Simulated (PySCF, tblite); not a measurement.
**C₈H₁₃BO: geometry, infrared bands and NMR shifts**

Aim: predict the infrared bands and NMR shifts of C₈H₁₃BO (`C=C1CC/C1=C\OCBC`).

Computed with tblite 0.8.0 and PySCF 2.14.0, with density-fitted response routines of our own, on a single molecule in the gas phase. Atoms are numbered from 0 throughout.

### Step 1. The molecule as given

23 atoms, charge 0, multiplicity 1; geometry from: force field or distance geometry start.

Bonds of the start (Å): C0–C1 1.34, C1–C2 1.48, C2–C3 1.53, C3–C4 1.49, C4–C5 1.32, C5–O6 1.39, O6–C7 1.41, C7–B8 1.61, B8–C9 1.57, C4–C1 1.45, C0–H10 1.10, C0–H11 1.08, C2–H12 1.11, C2–H13 1.11, C3–H14 1.09, C3–H15 1.09, C5–H16 1.10, C7–H17 1.10, C7–H18 1.11, B8–H19 1.17, C9–H20 1.11, C9–H21 1.12, C9–H22 1.12.

### Step 2. Optimising the geometry with GFN2-xTB

The job: settings as JSON, then the geometry in Å.

```
{"job": {"kind": "relax", "xc": "GFN2-xTB", "basis": "xTB"}, "charge": 0, "multiplicity": 1}
C     -3.576400    -1.439800     0.470600
C     -2.667200    -0.453300     0.480000
C     -2.598900     0.966100     0.887800
C     -1.493700     1.087900    -0.164000
C     -1.259000    -0.357900     0.126600
C     -0.267200    -1.227700     0.070900
O      1.026600    -0.907900    -0.321700
C      1.499900     0.407800    -0.491400
B      3.033100     0.247900    -0.944400
C      4.131700     0.036300     0.160800
H     -4.608300    -1.248300     0.815500
H     -3.280000    -2.416500     0.104600
H     -2.154600     1.125100     1.894300
H     -3.503100     1.573600     0.674900
H     -0.719000     1.800900     0.116900
H     -1.977400     1.235800    -1.132900
H     -0.463900    -2.266700     0.367300
H      0.971800     0.898600    -1.321300
H      1.489200     0.949400     0.474100
H      3.252200    -0.018900    -2.064200
H      5.165000     0.122900    -0.246100
H      3.990400     0.854800     0.912800
H      4.004100    -0.942800     0.684800
```

Started as:

```
$ OMP_NUM_THREADS=1 python probes_run.py task.json out
```

This one command runs all jobs of the session in turn.

Standard output:

```text
step      E/eV     max force
  0    -787.35454    2.733
  1    -787.63425    2.095
  2    -787.83140    1.097
  3    -787.93614    0.615
  4    -787.98177    0.421
  5    -788.00899    0.383
  6    -788.02697    0.386
  7    -788.04196    0.276
  8    -788.05264    0.219
  9    -788.06095    0.188
 10    -788.06804    0.199
 11    -788.07650    0.196
 12    -788.08520    0.233
 13    -788.09359    0.209
 14    -788.10178    0.208
 15    -788.11149    0.267
 16    -788.12331    0.308
 17    -788.13472    0.243
 18    -788.14257    0.169
 19    -788.14828    0.177
 20    -788.15494    0.207
 21    -788.16320    0.252
 22    -788.17175    0.196
 23    -788.17965    0.199
 24    -788.18807    0.237
 25    -788.19870    0.294
 26    -788.21193    0.314
 27    -788.22511    0.235
 28    -788.23477    0.212
 29    -788.24140    0.187
 30    -788.24669    0.165
 31    -788.25140    0.168
 32    -788.25437    0.187
 33    -788.25869    0.158
 34    -788.26174    0.110
 35    -788.26498    0.105
 36    -788.26689    0.120
 37    -788.26948    0.112
 38    -788.27165    0.088
 39    -788.27422    0.104
 40    -788.27716    0.121
 41    -788.28011    0.122
 42    -788.28203    0.208
 43    -788.28471    0.100
 44    -788.28686    0.073
 45    -788.28905    0.095
 46    -788.29109    0.105
 47    -788.29313    0.101
 48    -788.29449    0.077
 49    -788.29542    0.070
 50    -788.29624    0.062
 51    -788.29702    0.056
 52    -788.29758    0.050
 53    -788.29795    0.043
 54    -788.29821    0.040
 55    -788.29843    0.029
 56    -788.29863    0.030
 57    -788.29884    0.032
 58    -788.29905    0.031
 59    -788.29925    0.038
 60    -788.29947    0.041
 61    -788.29976    0.047
 62    -788.30008    0.040
 63    -788.30035    0.032
 64    -788.30053    0.032
 65    -788.30072    0.036
 66    -788.30100    0.042
 67    -788.30143    0.053
 68    -788.30196    0.060
 69    -788.30251    0.062
 70    -788.30311    0.077
 71    -788.30397    0.089
 72    -788.30534    0.102
 73    -788.30720    0.107
 74    -788.30917    0.097
 75    -788.31115    0.112
 76    -788.31328    0.111
 77    -788.31554    0.111
 78    -788.31677    0.215
 79    -788.32016    0.129
 80    -788.32307    0.106
 81    -788.32747    0.126
 82    -788.33229    0.162
 83    -788.33890    0.175
 84    -788.34277    0.246
 85    -788.34970    0.256
 86    -788.35635    0.125
 87    -788.36145    0.095
 88    -788.36397    0.112
 89    -788.36581    0.096
 90    -788.36768    0.084
 91    -788.36996    0.088
 92    -788.37162    0.105
 93    -788.37289    0.082
 94    -788.37422    0.094
 95    -788.37588    0.095
 96    -788.37832    0.102
 97    -788.37984    0.118
 98    -788.38168    0.117
 99    -788.38321    0.102
100    -788.38504    0.091
101    -788.38721    0.117
102    -788.38963    0.110
103    -788.39163    0.081
104    -788.39296    0.073
105    -788.39390    0.071
106    -788.39478    0.075
107    -788.39593    0.065
108    -788.39727    0.086
109    -788.39857    0.101
110    -788.39976    0.100
111    -788.40087    0.066
112    -788.40206    0.070
113    -788.40336    0.067
114    -788.40457    0.076
115    -788.40551    0.057
116    -788.40635    0.062
117    -788.40719    0.076
118    -788.40818    0.067
119    -788.40924    0.091
120    -788.41058    0.097
121    -788.41192    0.090
122    -788.41316    0.059
123    -788.41418    0.064
124    -788.41513    0.064
125    -788.41610    0.108
126    -788.41715    0.106
127    -788.41845    0.091
128    -788.42053    0.089
129    -788.42203    0.093
130    -788.42431    0.094
131    -788.42656    0.099
132    -788.42824    0.089
133    -788.42939    0.103
134    -788.43026    0.075
135    -788.43110    0.073
136    -788.43169    0.042
137    -788.43211    0.042
138    -788.43248    0.042
139    -788.43280    0.036
140    -788.43306    0.033
141    -788.43328    0.030
142    -788.43347    0.024
143    -788.43364    0.023
144    -788.43379    0.023
145    -788.43397    0.026
146    -788.43421    0.027
147    -788.43452    0.037
148    -788.43482    0.038
149    -788.43508    0.032
150    -788.43531    0.034
151    -788.43555    0.033
152    -788.43579    0.033
153    -788.43601    0.039
154    -788.43624    0.039
155    -788.43653    0.037
156    -788.43694    0.040
157    -788.43751    0.050
158    -788.43812    0.051
159    -788.43863    0.044
160    -788.43905    0.041
161    -788.43936    0.030
162    -788.43959    0.032
163    -788.43983    0.034
164    -788.44014    0.032
165    -788.44046    0.033
166    -788.44074    0.029
167    -788.44094    0.034
168    -788.44113    0.034
169    -788.44131    0.027
170    -788.44147    0.028
171    -788.44161    0.028
172    -788.44176    0.030
173    -788.44196    0.030
174    -788.44228    0.038
175    -788.44266    0.035
176    -788.44303    0.041
177    -788.44328    0.032
178    -788.44349    0.038
179    -788.44365    0.026
180    -788.44379    0.026
181    -788.44391    0.027
182    -788.44405    0.027
183    -788.44417    0.022
184    -788.44429    0.022
185    -788.44440    0.031
186    -788.44451    0.031
187    -788.44466    0.030
188    -788.44485    0.035
189    -788.44508    0.036
190    -788.44530    0.037
191    -788.44548    0.031
192    -788.44564    0.027
193    -788.44579    0.032
194    -788.44591    0.030
195    -788.44599    0.016
196    -788.44605    0.014
197    -788.44609    0.015
198    -788.44614    0.018
199    -788.44618    0.016
200    -788.44621    0.012
201    -788.44624    0.015
202    -788.44626    0.012
203    -788.44627    0.005
```

Relaxation path: (not every step is listed)

```
step  energy from step 0 (eV)  largest force (eV/Å)
   0                   0.0000                2.7329
   1                  -0.2797                2.0945
   2                  -0.4769                1.0970
   3                  -0.5816                0.6149
   4                  -0.6272                0.4208
   5                  -0.6544                0.3834
   6                  -0.6724                0.3857
   7                  -0.6874                0.2765
   8                  -0.6981                0.2191
  27                  -0.8706                0.2349
  46                  -0.9366                0.1050
  65                  -0.9462                0.0356
  84                  -0.9882                0.2464
 103                  -1.0371                0.0808
 122                  -1.0586                0.0594
 141                  -1.0787                0.0300
 160                  -1.0845                0.0412
 179                  -1.0891                0.0257
 198                  -1.0916                0.0184
 199                  -1.0916                0.0161
 200                  -1.0917                0.0124
 201                  -1.0917                0.0147
 202                  -1.0917                0.0117
 203                  -1.0917                0.0055
```

Close pairs (by a distance rule), those that changed most:

```
  bond  before (Å)  after (Å)  change (Å)
 C5–O6       1.389      1.349      -0.040
C9–H21       1.120      1.087      -0.033
 C1–C2       1.478      1.510      +0.032
 C7–B8       1.607      1.578      -0.029
C9–H22       1.118      1.089      -0.029
C0–H10       1.105      1.077      -0.028
C9–H20       1.114      1.090      -0.024
 C3–C4       1.493      1.517      +0.024
```

The final coordinates are the input of the step that follows.

### Step 3. Vibrational analysis with GFN2-xTB

The job: settings as JSON, then the geometry in Å.

```
{"job": {"kind": "ir", "xc": "GFN2-xTB", "basis": "xTB"}, "charge": 0, "multiplicity": 1}
C     -3.713139    -1.261141     0.256425
C     -2.737697    -0.372800     0.370631
C     -2.709186     1.077058     0.792645
C     -1.183449     1.074186     0.563013
C     -1.294925    -0.381945     0.151149
C     -0.502962    -1.373582    -0.258760
O      0.827968    -1.429445    -0.474008
C      1.600406    -0.253648    -0.239997
B      3.136236    -0.455736    -0.539893
C      4.121747     0.746753    -0.338850
H     -4.733854    -1.005156     0.484843
H     -3.527044    -2.270297    -0.067613
H     -3.016055     1.252888     1.822871
H     -3.268786     1.746767     0.140930
H     -0.598165     1.258069     1.463832
H     -0.850780     1.754462    -0.220845
H     -0.945700    -2.338448    -0.476185
H      1.202907     0.565822    -0.855626
H      1.461168     0.065459     0.802820
H      3.527209    -1.491764    -0.913684
H      4.597924     0.998709    -1.286169
H      3.663088     1.651543     0.051880
H      4.938337     0.469233     0.326547
```

Standard output:

```text
mode    cm-1     km/mol
  1      36.0      0.53
  2      58.4      0.28
  3      75.9      0.54
  4      78.5      0.48
  5     101.8      0.54
  6     122.6      7.39
  7     180.3      0.18
  8     205.1      1.73
  9     239.3      0.07
 10     353.0      2.58
 11     379.6      0.02
 12     397.1     12.68
 13     462.9      0.07
 14     513.8      6.18
 15     591.8     15.55
 16     671.0      2.18
 17     680.8      1.10
 18     686.7      0.38
 19     782.1      2.96
 20     796.5      0.82
 21     834.1      0.22
 22     858.2      0.75
 23     860.6     42.00
 24     871.4    156.80
 25     926.1      0.20
 26     958.7      8.51
 27     988.8     58.56
 28    1007.2      0.33
 29    1027.4     18.46
 30    1037.1     13.62
 31    1070.8      0.06
 32    1072.8      3.31
 33    1146.6    355.00
 34    1171.1      2.54
 35    1176.4    117.71
 36    1182.1     18.42
 37    1216.5      1.22
 38    1226.8      0.02
 39    1267.0     23.48
 40    1292.0     71.07
 41    1318.8     24.28
 42    1379.2     42.00
 43    1408.3      0.91
 44    1433.7     30.54
 45    1452.3      0.76
 46    1470.6      5.84
 47    1478.9      0.92
 48    1488.8      4.38
 49    1720.5    382.28
 50    1735.4     16.76
 51    2665.5     97.29
 52    2863.2     32.38
 53    2895.0     29.11
 54    2970.2     12.22
 55    2990.8     51.36
 56    2993.1     71.16
 57    3002.3     20.31
 58    3003.9     49.73
 59    3020.9     15.39
 60    3040.9     33.85
 61    3047.8     27.92
 62    3103.3     22.21
 63    3127.8     42.83
```

The strongest bands and the atoms that carry them (share of the mass-weighted mode):

```
cm⁻¹  km/mol                                  atoms
 871   156.8             B8 29 %, H19 18 %, C7 11 %
 989    58.6                       C7 39 %, O6 23 %
1147   355.0                      B8 40 %, H19 15 %
1176   117.7                       O6 32 %, C5 19 %
1292    71.1  H18 22 %, H17 22 %, C7 17 %, H16 17 %
1720   382.3                       C4 51 %, C5 40 %
2666    97.3                               H19 92 %
2993    71.2           H13 37 %, H12 36 %, H14 11 %
```

### Step 4. NMR shieldings: PBE0/pcSseg-1

Same as in step 3 but for these lines:

```diff
@@ -1,2 +1,2 @@
-{"job": {"kind": "ir", "xc": "GFN2-xTB", "basis": "xTB"}, "charge": 0, "multiplicity": 1}
+{"job": {"kind": "nmr", "xc": "PBE0", "basis": "pcSseg-1"}, "charge": 0, "multiplicity": 1}
 C     -3.713139    -1.261141     0.256425
```

Method: GIAO PBE0/pcSseg-1 NMR shielding, non-relativistic, gas phase.

Standard output:

```text
coarse grid: 18920 points
cycle   1  E = -411.9543081200  dE =  1.368e+00  |g| = 6.077e-01  |ddm| = 4.467e+00
cycle   2  E = -411.9283193342  dE =  2.599e-02  |g| = 7.301e-01  |ddm| = 1.267e+00
cycle   3  E = -412.0390540052  dE = -1.107e-01  |g| = 1.113e-01  |ddm| = 7.289e-01
cycle   4  E = -412.0411963546  dE = -2.142e-03  |g| = 3.842e-02  |ddm| = 1.120e-01
cycle   5  E = -412.0414673133  dE = -2.710e-04  |g| = 1.583e-02  |ddm| = 4.703e-02
cycle   6  E = -412.0415220116  dE = -5.470e-05  |g| = 5.302e-03  |ddm| = 1.948e-02
cycle   7  E = -412.0415289131  dE = -6.902e-06  |g| = 7.284e-04  |ddm| = 4.757e-03
final grid: 181920 points
cycle   8  E = -412.1111774054  dE = -5.073e-05  |g| = 1.292e-02  |ddm| = 5.536e-02
cycle   9  E = -412.1111329407  dE =  4.446e-05  |g| = 1.992e-02  |ddm| = 2.585e-02
cycle  10  E = -412.1112110994  dE = -7.816e-05  |g| = 3.310e-03  |ddm| = 1.826e-02
cycle  11  E = -412.1112136724  dE = -2.573e-06  |g| = 3.258e-04  |ddm| = 3.242e-03
cycle  12  E = -412.1112136897  dE = -1.735e-08  |g| = 1.898e-04  |ddm| = 4.348e-04
cycle  13  E = -412.1112136978  dE = -8.034e-09  |g| = 3.632e-05  |ddm| = 1.886e-04
cycle  14  E = -412.1112136980  dE = -2.726e-10  |g| = 1.449e-05  |ddm| = 4.174e-05
converged SCF energy = -412.1112136980

GIAO shielding tensors (ppm)
atom      isotropic    diamagn.    paramagn.     s11        s22        s33       span
  0 C       85.085     253.956    -168.871    -18.940    104.342    169.853    188.793
  1 C       32.491     261.993    -229.502    -80.040     40.051    137.461    217.501
  2 C      156.573     256.067     -99.494    146.754    151.534    171.430     24.676
  3 C      159.163     245.691     -86.527    150.931    152.028    174.531     23.600
  4 C       71.337     258.606    -187.269     -3.876     79.950    137.937    141.813
  5 C       38.391     250.269    -211.878    -53.893     64.429    104.638    158.531
  6 O      210.356     396.857    -186.501    120.845    232.202    278.021    157.176
  7 C      110.673     254.190    -143.518     88.718     91.297    152.003     63.285
  8 B       11.118     190.170    -179.052    -55.466    -30.243    119.062    174.528
  9 C      175.299     252.523     -77.224    147.791    182.901    195.205     47.414
 10 H       26.924      27.017      -0.092     23.947     25.749     31.076      7.129
 11 H       26.485      32.564      -6.078     24.036     24.890     30.530      6.494
 12 H       29.067      29.836      -0.769     25.752     27.518     33.931      8.179
 13 H       29.068      29.948      -0.881     25.754     27.517     33.932      8.178
 14 H       28.572      31.851      -3.278     24.404     28.623     32.690      8.286
 15 H       28.579      31.968      -3.389     24.404     28.633     32.700      8.297
 16 H       24.734      32.693      -7.959     21.099     24.723     28.382      7.283
 17 H       27.042      35.708      -8.666     23.349     26.540     31.238      7.889
 18 H       27.056      35.405      -8.350     23.454     26.457     31.257      7.804
 19 H       23.682      30.468      -6.787     17.498     26.534     27.013      9.514
 20 H       30.823      26.959       3.863     26.957     28.469     37.042     10.086
 21 H       30.753      33.032      -2.279     27.115     30.767     34.377      7.262
 22 H       30.678      26.532       4.145     26.916     28.267     36.850      9.934
```

It took 1.9 min on 1 thread of Arm Neoverse N1, shared host; peak memory 1.1 GiB.

Shifts follow as δ = σ(reference) − σ, with reference shieldings (ppm) from runs at the same level and on the same kind of geometry: ¹H TMS 31.72, ¹³C TMS 186.9, ¹⁷O H2O 336.1, ¹¹B BF3·OEt2 100.1. The references are single molecules in the gas phase, so shifts against H2O, NH3, PH3, H3PO4 or CFCl3 are not on the usual liquid scales and can be off by tens of ppm. Atoms listed in one row are averaged.

```
        atoms                                    environment  σ (ppm)  δ (ppm)  δ scaled to CDCl3
           C1                fully substituted alkene carbon     32.5    154.4              148.8
           C5                   alkene carbon bearing oxygen     38.4    148.5              143.1
           C4  β carbon of an enol-ether or enamine type C=C     71.3    115.6              110.9
           C0                           terminal =CH2 carbon     85.1    101.8               97.5
           C7                      sp3 CH2 bonded to B and O    110.7     76.3               72.5
           C2                                allylic sp3 CH2    156.6     30.4               27.7
           C3                                allylic sp3 CH2    159.2     27.8               25.2
           C9                      methyl carbon bonded to B    175.3     11.6                9.4
          H19              hydrogen on a boron bonded to 2 C    23.68     8.04                  –
          H16    hydrogen on an alkene carbon bearing oxygen    24.73     6.98               6.69
          H11             hydrogen on a terminal =CH2 carbon    26.49     5.23               5.04
          H10             hydrogen on a terminal =CH2 carbon    26.92     4.79               4.62
     H17, H18       hydrogen on an sp3 CH2 bonded to B and O    27.05     4.67               4.51
     H14, H15                 hydrogen on an allylic sp3 CH2    28.58     3.14               3.07
     H12, H13                 hydrogen on an allylic sp3 CH2    29.07     2.65               2.60
H20, H21, H22        hydrogen on a methyl carbon bonded to B    30.75     0.97               1.02
           O6                                   ether oxygen    210.4    125.7                  –
           B8                         boron bonded to 2 C, H     11.1     89.0                  –
```

The scaled column applies a straight-line fit of computed shieldings to shifts measured in CDCl3 (root-mean-square error 0.16 ppm for H, 1.9 ppm for C).

The run also stored atomic charges by several schemes (e):

```
atoms  Mulliken    IAO  Hirshfeld  ESP fit
   C0     -0.06  -0.37      -0.13    -0.68
   C1     -0.32   0.03       0.00     0.12
   C2     -0.11  -0.27      -0.07    -0.06
   C3     -0.14  -0.27      -0.08    -0.24
   C4     -0.38  -0.12      -0.05     0.03
   C5      0.31   0.06       0.02    -0.09
   O6     -0.48  -0.32      -0.11    -0.31
   C7     -0.16  -0.21      -0.06    -0.02
   B8      0.32   0.23       0.19     0.51
   C9     -0.54  -0.58      -0.19    -0.66
```

Mayer bond orders: C0–C1 2.00, C1–C2 1.04, C2–C3 1.08, C3–C4 1.06, C4–C5 1.75, C5–O6 1.04, O6–C7 0.83, C7–B8 1.00, B8–C9 1.03, C4–C1 1.01.

Ring of atoms C1, C2, C3, C4: NICS(0) 3.1, NICS(1) -0.9, NICS(1)zz 2.2 ppm (means of both faces).

### Step 5. What came out

| quantity | value |
| --- | --- |
| strongest single infrared mode (GFN2-xTB) | 1720 cm⁻¹, 382 km/mol |
| zero-point energy (GFN2-xTB) | 117.5 kcal/mol |
| ¹³C shifts against TMS (PBE0/pcSseg-1) | 154.4, 148.5, 115.6, 101.8, 76.3, 30.4, 27.8, 11.6 ppm |
| ¹H shifts against TMS (PBE0/pcSseg-1, means over atoms taken as alike) | 8.04, 6.98, 5.23, 4.79, 4.67, 3.14, 2.65, 0.97 ppm |
| ¹⁷O shifts against H2O (PBE0/pcSseg-1) | 125.7 ppm |
| ¹¹B shifts against BF3·OEt2 (PBE0/pcSseg-1) | 89.0 ppm |

In words: Relaxing lowered the energy by 1.092 eV in 203 steps; the close pair that moved most is C5–O6, from 1.389 to 1.349 Å. No mode is imaginary among the 63: a minimum at this level. The strongest single mode, at 1720 cm⁻¹, moves mainly C4 and C5. Unscaled tight-binding wavenumbers are off by several per cent, some by more. Its intensities can rank the bands wrongly. At PBE0/pcSseg-1: The widest tensor belongs to C1: span 218 ppm, with a paramagnetic part of -230 ppm.
